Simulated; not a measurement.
# Mo2W3: what a guessed cell relaxes into, part 3 of 4

The task: take a trial cell of Mo2W3 to zero force and stress.

DFT PBE, scalar-relativistic, plane waves, PAW. Earlier steps stand in the parts before.

## 4. Spin check on a coarse mesh

Contents of input.yaml:

```yaml
crystal:
  lattice:
    - [-1.3476653267, 1.3476653267, 11.2530909163]
    - [1.3476653267, -1.3476653267, 11.2530909163]
    - [1.3476653267, 1.3476653267, -11.2530909163]
  atoms:
    - { symbol: Mo, position: [0.7001631179, 0.7001631179, 0.0], spin: 1.0 }
    - { symbol: Mo, position: [0.2998368821, 0.2998368821, 0.0], spin: 1.0 }
    - { symbol: W, position: [0.8995990136, 0.8995990136, 0.0] }
    - { symbol: W, position: [0.5, 0.5, 0.0] }
    - { symbol: W, position: [0.1004009864, 0.1004009864, 0.0] }
basis:
  ecutwfc: 420
kpoints:
  mp_grid: { grid: [8, 8, 8] }
hamiltonian:
  xc: pbe
scf:
  occupations: { method: gaussian, width: 0.1 }
  lower_state_search: "off"
output:
  forces: true
  stress: true
  eigenvalues: true
  populations: true
magnetization:
  spin_polarized: true
```

Command:

```sh
dft run input.yaml --threads 4 --pin off --max-ram 8192MiB --backend cpu --events-out ev --progress --plain --runs-dir out
```

The log of the run, shortened:

```text
[...]
SCF converged after 16 iterations
Magnetization: -0.0000 μB (35.0000 up, 35.0000 down)
Absolute magnetization: 0.0000 μB (∫|ρ↑−ρ↓|, with the PAW one-centre terms)
Spin contamination: 0.0000 ħ² per cell (⟨S²⟩ above its minimum at these occupations)
[...]
        0.000000       0.317735      -0.000000
        0.000000       0.000000       0.313661
  P = ⅓ Tr σ = 0.3164 GPa (3.164 kbar)
--- Band table (eV; the first three rows and the last of 118) ---
[...]
--- Löwdin populations: 5 sites ---
  site symbol       q [e]    m [muB]
     0     Mo     13.9823    -0.0000
     1     Mo     13.9823    -0.0000
     2      W     13.8062     0.0000
     3      W     13.8462    -0.0000
     4      W     13.8062     0.0000
  spilling = 0.008241 (of n_electrons = 70.000000)
```

It took 12 s on 4 threads of Arm Neoverse V2, shared host; peak memory 0.6 GiB.

By site:

| atom | Löwdin electrons |
| --- | --- |
| Mo1 | 13.98 |
| Mo2 | 13.98 |
| W3 | 13.81 |
| W4 | 13.85 |
| W5 | 13.81 |

The Löwdin counts miss 0.58 of the 70 electrons, which the atomic orbitals do not span, so they are no charges.

The same cell is solved with trial moments on Mo. The largest site moment that stays is 0.00 μB and the cell's total 0.00 μB. The workflow keeps spin only above 0.25 μB on a site, so the next run goes without spin.

## 5. Full relaxation

The end of the coarse run is made exact in the group found at a tolerance of 0.06 Å and reduced to its primitive cell.

Contents of input.yaml:

```yaml
crystal:
  lattice:
    - [-1.3476653267, 1.3476653267, 11.2530909163]
    - [1.3476653267, -1.3476653267, 11.2530909163]
    - [1.3476653267, 1.3476653267, -11.2530909163]
  atoms:
    - { symbol: Mo, position: [0.7001631179, 0.7001631179, 0.0] }
    - { symbol: Mo, position: [0.2998368821, 0.2998368821, 0.0] }
    - { symbol: W, position: [0.8995990136, 0.8995990136, 0.0] }
    - { symbol: W, position: [0.5, 0.5, 0.0] }
    - { symbol: W, position: [0.1004009864, 0.1004009864, 0.0] }
basis:
  ecutwfc: 420
kpoints:
  mp_grid: { grid: [20, 20, 20] }
hamiltonian:
  xc: pbe
scf:
  occupations: { method: gaussian, width: 0.1 }
output:
  forces: true
  stress: true
  eigenvalues: true
  write_density: true
  write_potential: true
  elf: true
  volumetric_format: npy
relax:
  adjacent_minimum: "off"
  f_tol: 0.01
  max_steps: 80
  cell: { stress_tol: 0.05 }
```

Command:

```sh
dft run input.yaml --threads 4 --pin off --max-ram 8192MiB --backend cpu --events-out ev --progress --plain --runs-dir out
```

The log of the run:

```text
Warning: RAYON_NUM_THREADS=4 ignored (pool sized by the plan → 4); use --threads N
basis.fft_grid_basis auto: the FFT boxes are laid along the combinations [[1, -1, 0], [0, 1, 0], [1, 0, 1]] of the cell's own vectors, 3.812, 11.413 and 2.695 Å long. The dense box has 27×80×20 points. Along the cell's own vectors, as sized, it would have 80×80×80, 11.85 times as many. Of the 16 symmetry operations that the crystal satisfies within crystal.symmetry.tolerance (time reversal apart; of a slab, those that keep its plane) the dense box along the cell's own vectors carries 16, and the one as laid loses 14 of those. basis.fft_grid_basis: typed keeps the cell's own vectors: state it where this run's energies or levels are differenced outside the engine with another run's, or held beside a run that keeps those vectors. Those combinations have planes normal to reciprocal vector 3, as the cell's own vectors have. Each planar average written beside output.write_density, output.write_potential has a row for each plane of the box: 20. The volumetric files lie along those combinations, not along the cell's own vectors: a cube or XSF file states them, and fields.json those of NumPy files.
[... 9 set-up lines as earlier in the session ...]
Crystal: 5 atoms, lattice volume = 81.752 Å³
Basis set: ecut = 420 eV, 1617 PW (Γ), FFT grids on a1−a2, a2, a1+a3, exchange–correlation on 54×160×40 points (8 copies of the dense FFT grid, shifted against one another)
Bands: 42, of which v1, the nominal top of the filled ones, is band 35 counted from 1 (34 counted from 0)
[... 1 set-up line as earlier in the session ...]
Space group: I4/mmm (ITA 139), of the structure as read, at distance tolerance 4.3e-5 Å
k-points: 641 of 8000
[... 8 set-up lines as earlier in the session ...]
SCF iter   1: F=—  HF=-41064.694562 eV  |F-HF|=—  |Δ(HF+E_count)|=         —  Δρ=8.68e-3  dr2=5.29e-1  ethr=1.77e-3  ⟨swp⟩=4.4  Hψ=100093  notcnv=0
preconditioner: auto → Kerker (q_TF=auto, 2.659 Å⁻¹)  [metal: Δε(μ)=0.005 eV  Ē_g=4.334 eV  σ=0.100 eV  W_gap=0.03  n_scr=24 (ndim 8)  ℏωp=22.5 eV  f_vac=0.000  D(μ)=4.51/eV (n_scr^D=42)]
SCF iter   2: F=—  HF=-41064.680461 eV  |F-HF|=—  |Δ(HF+E_count)|=   1.41e-2  Δρ=4.81e-3  dr2=1.85e-1  ethr=7.55e-4  ⟨swp⟩=1.0  Hψ=32050  notcnv=0  defer=5
SCF iter   3: F=—  HF=-41064.673257 eV  |F-HF|=—  |Δ(HF+E_count)|=   7.20e-3  Δρ=5.83e-4  dr2=2.13e-3  ethr=2.65e-4  ⟨swp⟩=1.1  Hψ=26289  notcnv=0  defer=5
SCF iter   4: F=—  HF=-41064.673033 eV  |F-HF|=—  |Δ(HF+E_count)|=   2.24e-4  Δρ=1.50e-4  dr2=1.16e-4  ethr=3.04e-6  ⟨swp⟩=1.2  Hψ=26329  notcnv=0  defer=5
SCF iter   5: F=—  HF=-41064.673025 eV  |F-HF|=—  |Δ(HF+E_count)|=   7.77e-6  Δρ=4.71e-5  dr2=5.67e-6  ethr=1.66e-7  ⟨swp⟩=2.1  Hψ=32419  notcnv=0  defer=5
SCF iter   6: F=—  HF=-41064.673016 eV  |F-HF|=—  |Δ(HF+E_count)|=   8.49e-6  Δρ=9.55e-6  dr2=8.75e-8  ethr=1.43e-10  ⟨swp⟩=11.1  Hψ=186421  notcnv=0
SCF iter   7: F=-41064.673016 eV  HF=-41064.673016 eV  |F-HF|=7.64e-10  |Δ(HF+E_count)|=   1.44e-8  Δρ=1.62e-6  dr2=1.99e-9  ethr=1.25e-10  ⟨swp⟩=6.1  Hψ=157431  notcnv=0
the search or the solves at the SCF's close seem to have found levels that the self-consistency loop had missed (the run counts 1). By its estimate they hold under 1e-12 electrons; where the run keeps them, the occupations were computed again with them
SCF 1 converged in 7 iterations: F = -41064.673016 eV  dr2 = 1.99e-9
relax step   1: F+E_penalty+E_count = -41064.67301641 eV  Δ(F+E_penalty+E_count) = +0.000e0 eV  max|allowed force component| = 4.927e-2 eV/Å  Δτ_max = 0.0000 Å  P = -0.327 GPa  Ω = 81.752 Å³  (7 SCF iters, dr2 threshold 1.00e-7 eV, accepted)
Crystal: 5 atoms, lattice volume = 82.181 Å³
Basis set: ecut = 420 eV, 1595 PW (Γ), FFT grids on a1−a2, a2, a1+a3, exchange–correlation on 54×160×40 points (8 copies of the dense FFT grid, shifted against one another)
[... 2 set-up lines as earlier in the session ...]
iter 1 solved again at ethr=1.15e-4 eV; its pass at ethr=3.10e-3 eV (dr2=8.08e-2 eV) is discarded
SCF iter   1: F=—  HF=-41064.695702 eV  |F-HF|=—  |Δ(HF+E_count)|=         —  Δρ=5.24e-3  dr2=8.09e-2  ethr=1.15e-4  ⟨swp⟩=1.1  Hψ=133924  notcnv=0
preconditioner: auto → Kerker (q_TF=auto, 2.656 Å⁻¹)  [metal: Δε(μ)=0.002 eV  Ē_g=4.381 eV  σ=0.100 eV  W_gap=0.01  n_scr=24 (ndim 8)  ℏωp=22.4 eV  f_vac=0.000  D(μ)=3.53/eV (n_scr^D=34)]
SCF iter   2: F=—  HF=-41064.693596 eV  |F-HF|=—  |Δ(HF+E_count)|=   2.11e-3  Δρ=3.07e-3  dr2=3.04e-2  ethr=1.15e-4  ⟨swp⟩=1.0  Hψ=26922  notcnv=0
SCF iter   3: F=—  HF=-41064.692262 eV  |F-HF|=—  |Δ(HF+E_count)|=   1.33e-3  Δρ=3.13e-4  dr2=2.81e-4  ethr=4.35e-5  ⟨swp⟩=1.1  Hψ=27070  notcnv=0
SCF iter   4: F=—  HF=-41064.692231 eV  |F-HF|=—  |Δ(HF+E_count)|=   3.12e-5  Δρ=6.86e-5  dr2=1.38e-5  ethr=4.01e-7  ⟨swp⟩=1.9  Hψ=31813  notcnv=0
SCF iter   5: F=—  HF=-41064.692230 eV  |F-HF|=—  |Δ(HF+E_count)|=   9.39e-7  Δρ=1.53e-5  dr2=5.19e-7  ethr=1.98e-8  ⟨swp⟩=1.6  Hψ=28760  notcnv=0
SCF iter   6: F=-41064.692230 eV  HF=-41064.692230 eV  |F-HF|=2.28e-9  |Δ(HF+E_count)|=   1.43e-8  Δρ=3.06e-6  dr2=6.87e-9  ethr=7.14e-10  ⟨swp⟩=10.7  Hψ=173789  notcnv=0
the search or the solves at the SCF's close seem to have found levels that the self-consistency loop had missed (the run counts 1). By its estimate they hold under 1e-12 electrons; where the run keeps them, the occupations were computed again with them
SCF 2 converged in 6 iterations: F = -41064.692230 eV  dr2 = 6.87e-9
relax step   2: F+E_penalty+E_count = -41064.69222979 eV  Δ(F+E_penalty+E_count) = -1.921e-2 eV  max|allowed force component| = 1.580e-1 eV/Å  Δτ_max = 0.0239 Å  P = -1.014 GPa  Ω = 82.181 Å³  energy of the carried Pulay correction = -1.585e-4 eV  (6 SCF iters, dr2 threshold 5.00e-7 eV, accepted)
Crystal: 5 atoms, lattice volume = 82.581 Å³
Basis set: ecut = 420 eV, 1603 PW (Γ), FFT grids on a1−a2, a2, a1+a3, exchange–correlation on 54×160×40 points (8 copies of the dense FFT grid, shifted against one another)
iter 1 solved again at ethr=7.80e-4 eV; its pass at ethr=3.10e-3 eV (dr2=5.46e-1 eV) is discarded
SCF iter   1: F=—  HF=-41064.656323 eV  |F-HF|=—  |Δ(HF+E_count)|=         —  Δρ=8.35e-3  dr2=5.26e-1  ethr=7.80e-4  ⟨swp⟩=1.0  Hψ=125022  notcnv=0
preconditioner: auto → Kerker (q_TF=auto, 2.654 Å⁻¹)  [metal: Δε(μ)=0.002 eV  Ē_g=4.373 eV  σ=0.100 eV  W_gap=0.01  n_scr=24 (ndim 8)  ℏωp=22.4 eV  f_vac=0.000  D(μ)=3.53/eV (n_scr^D=34)]
SCF iter   2: F=—  HF=-41064.644615 eV  |F-HF|=—  |Δ(HF+E_count)|=   1.17e-2  Δρ=4.79e-3  dr2=2.00e-1  ethr=7.51e-4  ⟨swp⟩=1.0  Hψ=26922  notcnv=0
SCF iter   3: F=—  HF=-41064.636876 eV  |F-HF|=—  |Δ(HF+E_count)|=   7.74e-3  Δρ=5.85e-4  dr2=3.58e-3  ethr=2.86e-4  ⟨swp⟩=1.1  Hψ=27094  notcnv=0
SCF iter   4: F=—  HF=-41064.636587 eV  |F-HF|=—  |Δ(HF+E_count)|=   2.89e-4  Δρ=1.71e-4  dr2=9.47e-5  ethr=5.12e-6  ⟨swp⟩=1.1  Hψ=27086  notcnv=0
SCF iter   5: F=—  HF=-41064.636602 eV  |F-HF|=—  |Δ(HF+E_count)|=   1.44e-5  Δρ=3.99e-5  dr2=1.46e-6  ethr=1.35e-7  ⟨swp⟩=2.0  Hψ=34221  notcnv=0
SCF iter   6: F=-41064.636601 eV  HF=-41064.636601 eV  |F-HF|=7.84e-8  |Δ(HF+E_count)|=   2.47e-7  Δρ=8.01e-6  dr2=1.09e-7  ethr=7.14e-10  ⟨swp⟩=12.1  Hψ=188634  notcnv=0
the search or the solves at the SCF's close seem to have found levels that the self-consistency loop had missed (the run counts 2). By its estimate they hold under 1e-12 electrons; where the run keeps them, the occupations were computed again with them
SCF 3 converged in 6 iterations: F = -41064.636601 eV  dr2 = 1.09e-7
relax step   3: F+E_penalty+E_count = -41064.63660119 eV  Δ(F+E_penalty+E_count) = +5.563e-2 eV  max|allowed force component| = 7.421e-1 eV/Å  Δτ_max = 0.0727 Å  P = -2.269 GPa  Ω = 82.581 Å³  energy of the carried Pulay correction = -3.050e-4 eV  (6 SCF iters, dr2 threshold 5.00e-7 eV, rejected (line search))
[... 14 lines left out ...]
relax step   4: F+E_penalty+E_count = -41064.69611176 eV  Δ(F+E_penalty+E_count) = -3.882e-3 eV  max|allowed force component| = 6.507e-2 eV/Å  Δτ_max = 0.0154 Å  P = +0.039 GPa  Ω = 81.790 Å³  energy of the carried Pulay correction = -1.439e-5 eV  (9 SCF iters, accepted)
[... 12 lines left out ...]
relax step   5: F+E_penalty+E_count = -41064.69636716 eV  Δ(F+E_penalty+E_count) = -2.554e-4 eV  max|allowed force component| = 1.870e-2 eV/Å  Δτ_max = 0.0044 Å  P = +0.016 GPa  Ω = 81.811 Å³  energy of the carried Pulay correction = -2.201e-5 eV  (6 SCF iters, dr2 threshold 2.65e-7 eV, accepted)
[... 11 lines left out ...]
relax step   6: F+E_penalty+E_count = -41064.69638398 eV  Δ(F+E_penalty+E_count) = -1.682e-5 eV  max|allowed force component| = 5.690e-4 eV/Å  Δτ_max = 0.0008 Å  P = -0.000 GPa  Ω = 81.816 Å³  energy of the carried Pulay correction = -2.388e-5 eV  (6 SCF iters, accepted)
Basis set: ecut = 420 eV, 1595 PW (Γ), FFT grids on a1−a2, a2, a1+a3, exchange–correlation on 54×160×36 points (8 copies of the dense FFT grid, shifted against one another)
[... 1 set-up line as earlier in the session ...]
iter 1 solved again at ethr=6.89e-9 eV; its pass at ethr=3.10e-3 eV (dr2=4.83e-6 eV) is discarded
SCF iter   1: F=—  HF=-41064.696440 eV  |F-HF|=—  |Δ(HF+E_count)|=         —  Δρ=7.69e-5  dr2=3.77e-7  ethr=6.89e-9  ⟨swp⟩=3.9  Hψ=183843  notcnv=0
SCF iter   2: F=—  HF=-41064.696432 eV  |F-HF|=—  |Δ(HF+E_count)|=   7.84e-6  Δρ=3.96e-5  dr2=9.77e-8  ethr=5.39e-10  ⟨swp⟩=1.5  Hψ=31420  notcnv=0
SCF iter   3: F=—  HF=-41064.696434 eV  |F-HF|=—  |Δ(HF+E_count)|=   1.05e-6  Δρ=1.83e-6  dr2=6.49e-10  ethr=1.40e-10  ⟨swp⟩=2.8  Hψ=49350  notcnv=0
iter 4 did not close the SCF: its close was put off for the readings that it lacked (scf_convergence_deferred on its scf_iter line)
SCF iter   4: F=-41064.696434 eV  HF=-41064.696434 eV  |F-HF|=7.28e-12  |Δ(HF+E_count)|=  5.60e-10  Δρ=1.69e-7  dr2=6.71e-12  ethr=1.00e-12  ⟨swp⟩=2.1  Hψ=38734  notcnv=0
iter 5 did not close the SCF: its close was put off for the readings that it lacked (scf_convergence_deferred on its scf_iter line)
SCF iter   5: F=-41064.696434 eV  HF=-41064.696434 eV  |F-HF|=7.28e-12  |Δ(HF+E_count)|=  7.28e-12  Δρ=2.56e-8  dr2=2.91e-13  ethr=1.00e-12  ⟨swp⟩=1.0  Hψ=26922  notcnv=0
iter 6 did not close the SCF: its close was put off for the readings that it lacked (scf_convergence_deferred on its scf_iter line)
SCF iter   6: F=-41064.696434 eV  HF=-41064.696434 eV  |F-HF|=0.00e0  |Δ(HF+E_count)|=    0.00e0  Δρ=4.27e-9  dr2=1.27e-14  ethr=1.00e-12  ⟨swp⟩=1.0  Hψ=26922  notcnv=0
iter 7 did not close the SCF: its close was put off for the readings that it lacked (scf_convergence_deferred on its scf_iter line)
SCF iter   7: F=-41064.696434 eV  HF=-41064.696434 eV  |F-HF|=0.00e0  |Δ(HF+E_count)|=    0.00e0  Δρ=9.06e-10  dr2=1.85e-15  ethr=1.00e-12  ⟨swp⟩=1.0  Hψ=26922  notcnv=0
SCF iter   8: F=-41064.696434 eV  HF=-41064.696434 eV  |F-HF|=7.28e-12  |Δ(HF+E_count)|=  7.28e-12  Δρ=2.33e-10  dr2=7.82e-17  ethr=1.00e-12  ⟨swp⟩=2.3  Hψ=66405  notcnv=0
SCF 7 converged in 8 iterations: F = -41064.696434 eV  dr2 = 7.82e-17
relax step   7: F+E_penalty+E_count = -41064.69643354 eV  Δ(F+E_penalty+E_count) = -4.955e-5 eV  max|allowed force component| = 5.690e-4 eV/Å  Δτ_max = 0.0000 Å  P = +0.001 GPa  Ω = 81.816 Å³  stress off target by 4.31e-3 GPa  SCF on the basis re-selected at this cell (its energy is not comparable with the rows above)  (8 SCF iters)
basis re-selected at this cell: Δ(F+E_penalty+E_count) = -4.955e-5 eV, ΔP = +0.001 GPa vs the last step (what re-selecting the basis moved, of the pressure what is left beyond the Pulay correction that the steps carried, after the strain that the cell walked since its last selection, with what the two solves' SCF thresholds leave and, on support functions, any second-order correction that the steps lacked; it is no measure of the basis error at this ecutwfc). The dense FFT grid was sized anew with the basis: this SCF ran on 27×80×18 points, the steps before it on 27×80×20, so part of this shift can come from that change (see relax.cell in the input reference). This SCF's stress stands 4.31e-3 GPa from its target on what of the cell is left free (relax.cell.stress_tol is 5.00e-2 GPa) and its largest allowed force component is 5.69e-4 eV/Å (relax.f_tol is 1.00e-2 eV/Å): within both
SCF converged after 8 iterations
Free energy (F): -41064.696434 eV
Harris-Foulkes:  -41064.696434 eV  (|F-HF|=7.28e-12)
Internal energy: -41064.678121 eV  (E = F + TS)
E sigma→0 (E₀):  -41064.687277 eV
Entropy (-TS):   -0.018312 eV (-3.662 meV/atom)
Fermi energy:    21.069360 eV
--- Per-component energies (eV) ---
  E_band       = -412.887143
  E_kinetic    = 2227.904773
  E_local      = -3524.794544  (includes V_loc(G=0)·N_el)
  E_nonlocal   = 287.993006
  E_hartree    = 1215.221166
  E_xc         = -1165.951774
  E_vxc        = -1171.960910  (∫ρ·V_xc dr)
  E_paw        = -32089.839344  (= ΣΔE_a)
  E_vpaw       = -662.471715  (= ΣTr[D̂ρ^β])
  E_aug_tail   = -0.000085  (compensation charges beyond the density's cutoff)
  E_ewald      = -8015.211320
  E_smearing   = -0.018312  (= −TS)
  E_closure    = 0.000000  (closes the sum)
  Σ components = -41064.696434   (vs F -41064.696434, Δ=0.00e0)
--- Forces (eV/Å), atoms counted from 1 ---
  atom   1  Mo    -0.00000000     0.00000000    -0.00056902
  atom   2  Mo     0.00000000     0.00000000     0.00056902
  atom   3  W     -0.00000000    -0.00000000    -0.00056787
  atom   4  W      0.00000000     0.00000000     0.00000000
  atom   5  W      0.00000000     0.00000000     0.00056787
  max |Σ_I F_I| component: 1.49e-19 eV/Å
--- Stress (GPa, compression-positive) ---
        0.003165      -0.000000      -0.000000
       -0.000000       0.003165      -0.000000
       -0.000000      -0.000000      -0.004312
  P = ⅓ Tr σ = 0.0007 GPa (0.007 kbar)
--- Band table (eV; the first three rows and the last of 641) ---
  k-point 0: bands = ["-52.9929", "-52.9556", "-52.9328", "-40.1075", "-40.0273", "-17.5942", "-17.2820", "-16.9582", "-16.7203", "-16.7203", "-16.6407", "-16.6407", "-16.5769", "-16.5769", "-14.3666", "-13.8966", "-13.5571", "-13.5571", "-13.4539", "-13.4539", "12.1559", "13.7018", "14.5244", "15.3555", "15.9724", "16.4567", "16.6673", "17.6140", "17.6233", "18.4120", "19.4202", "19.4771", "20.5739", "20.6818", "20.8680", "21.1628", "21.1628", "22.2875", "22.2875", "22.3549", "22.3549", "24.2227"]
  k-point 1: bands = ["-52.9882", "-52.9516", "-52.9295", "-40.0996", "-40.0212", "-17.5816", "-17.2792", "-16.9639", "-16.7473", "-16.7410", "-16.6663", "-16.6635", "-16.6094", "-16.6009", "-14.3563", "-13.8995", "-13.5842", "-13.5782", "-13.4848", "-13.4789", "12.3209", "13.8538", "14.6774", "15.5075", "16.1156", "16.5863", "16.7917", "17.7259", "17.7343", "18.5405", "19.3671", "19.4181", "20.3113", "20.5360", "20.7735", "20.9801", "21.1739", "22.1726", "22.2424", "22.3990", "22.4679", "24.0900"]
  k-point 2: bands = ["-52.9746", "-52.9400", "-52.9198", "-40.0764", "-40.0035", "-17.5453", "-17.2724", "-16.9830", "-16.8251", "-16.7995", "-16.7398", "-16.7252", "-16.7009", "-16.6702", "-14.3268", "-13.9103", "-13.6625", "-13.6362", "-13.5724", "-13.5506", "12.7997", "14.2877", "15.1099", "15.9446", "16.5229", "16.9692", "17.1587", "18.0457", "18.0512", "18.9234", "19.2779", "19.3165", "19.6997", "19.8662", "20.4850", "20.9743", "21.2120", "21.8786", "21.9470", "22.5579", "22.5842", "23.7466"]
  k-point 640: bands = ["-52.9929", "-52.9556", "-52.9328", "-40.1075", "-40.0273", "-17.5949", "-17.2801", "-16.9595", "-16.7203", "-16.7203", "-16.6407", "-16.6407", "-16.5769", "-16.5769", "-14.3662", "-13.8969", "-13.5571", "-13.5571", "-13.4540", "-13.4540", "12.2479", "13.3386", "14.8220", "15.4534", "15.9736", "16.3803", "16.9741", "17.0667", "18.1416", "18.2098", "19.3422", "19.3515", "20.2015", "20.3334", "21.3566", "21.3566", "21.5869", "21.5869", "21.7744", "23.4060", "23.4060", "23.7362"]
--- Relaxed structure (6 steps of the walk, 5 accepted, 1 SCFs on fresh bases) ---
  F+E_penalty+E_count = -41064.69643354 eV   max|allowed force component| = 5.690e-4 eV/Å   (the final SCF, on the basis selected at the relaxed cell)
  cell:  # Å, volume = 81.8162 Å³
    - [-1.3341571975677888, 1.3341571975677888, 11.491191235643269]
    - [1.3341571975677888, -1.3341571975677888, 11.491191235643269]
    - [1.3341571975677888, 1.3341571975677888, -11.491191235643269]
  atoms:
    - { symbol: Mo, position: [0.6998841833820902, 0.6998841833820902, -8.730856064490438e-36] }
    - { symbol: Mo, position: [0.3001158166179097, 0.3001158166179097, -3.54203956528018e-35] }
    - { symbol: W, position: [0.9000301287187159, 0.9000301287187159, 5.724246693572128e-35] }
    - { symbol: W, position: [0.5, 0.5, 1.1054050483654197e-34] }
    - { symbol: W, position: [0.09996987128128426, 0.09996987128128426, 1.7092042946791507e-35] }
```

Run time: 4.7 min. Hardware: 4 threads of Arm Neoverse V2, shared host; peak memory 1.6 GiB.

The steps of the relaxation:

| step | energy from step 1 (eV/cell) | largest force component (eV/Å) | pressure (GPa) | volume (Å³) |
| --- | --- | --- | --- | --- |
| 1 | 0.0000 | 0.0493 | -0.33 | 81.75 |
| 2 | -0.0192 | 0.1580 | -1.01 | 82.18 |
| 3 | 0.0364 | 0.7421 | -2.27 | 82.58 |
| 4 | -0.0231 | 0.0651 | 0.04 | 81.79 |
| 5 | -0.0234 | 0.0187 | 0.02 | 81.81 |
| 6 | -0.0234 | 0.0006 | 0.00 | 81.82 |
| 7 | -0.0234 | 0.0006 | 0.00 | 81.82 |

Step 1 is the start. Step 7 repeats the geometry before it on a plane-wave basis chosen anew for that cell, so its energy need not be comparable with the rows above. Step 3 was tried and not accepted.

Lengths and angles in the start's conventional setting:

|  | before | after | change |
| --- | --- | --- | --- |
| a (Å) | 2.695 | 2.668 | -1.0 % |
| b (Å) | 2.695 | 2.668 | -1.0 % |
| c (Å) | 22.506 | 22.982 | +2.1 % |
| volume (Å³/atom) | 16.35 | 16.36 | +0.1 % |
| shortest distance (Å) | 2.695 | 2.668 | -1.0 % |
| space group (0.01 Å) | I4/mmm | I4/mmm | same |

The run keeps the 16 symmetry operations of the start, so it could not have lowered the symmetry.

The maps below are laid out on this run's own conventional cell (a, b, c = 2.668, 2.668, 22.982 Å).

Density in a lattice plane of the grid's cell (edges 2.67 and 22.98 Å, at 0.000 of the third edge), which holds Mo and W.

Ten even steps from '0' (0.20 e/Å³) to '9' (6.43 e/Å³):
```
000000
571017
000000
000000
000000
981018
000000
000000
000000
571017
000000
000000
000000
981018
000000
000000
000000
571017
000000
000000
```
Columns run along the first of these edges and rows up along the second, over one cell in 6 and 20 even steps from the bottom left corner. Atoms in the plane (fractional): Mo at (0.00, 0.70), Mo at (0.00, 0.30), W at (0.00, 0.90), W at (0.00, 0.50), W at (0.00, 0.10).

ELF in the same plane.

Ten even steps from '0' (0.00) to '9' (0.72):
```
236763
086568
335753
644444
235753
496469
235753
655555
236763
086568
236763
655555
235753
496469
235753
644444
335753
086568
236763
555555
```
Columns run along the first of these edges and rows up along the second, over one cell in 6 and 20 even steps from the bottom left corner. Atoms in the plane (fractional): Mo at (0.00, 0.70), Mo at (0.00, 0.30), W at (0.00, 0.90), W at (0.00, 0.50), W at (0.00, 0.10).

Both are smooth fields of the valence electrons: close to the nuclei they are not physical.

Outside the cores ELF peaks at 0.57 between the atoms, 1.7 Å from W.

(Part 3 of 4 ends here.)
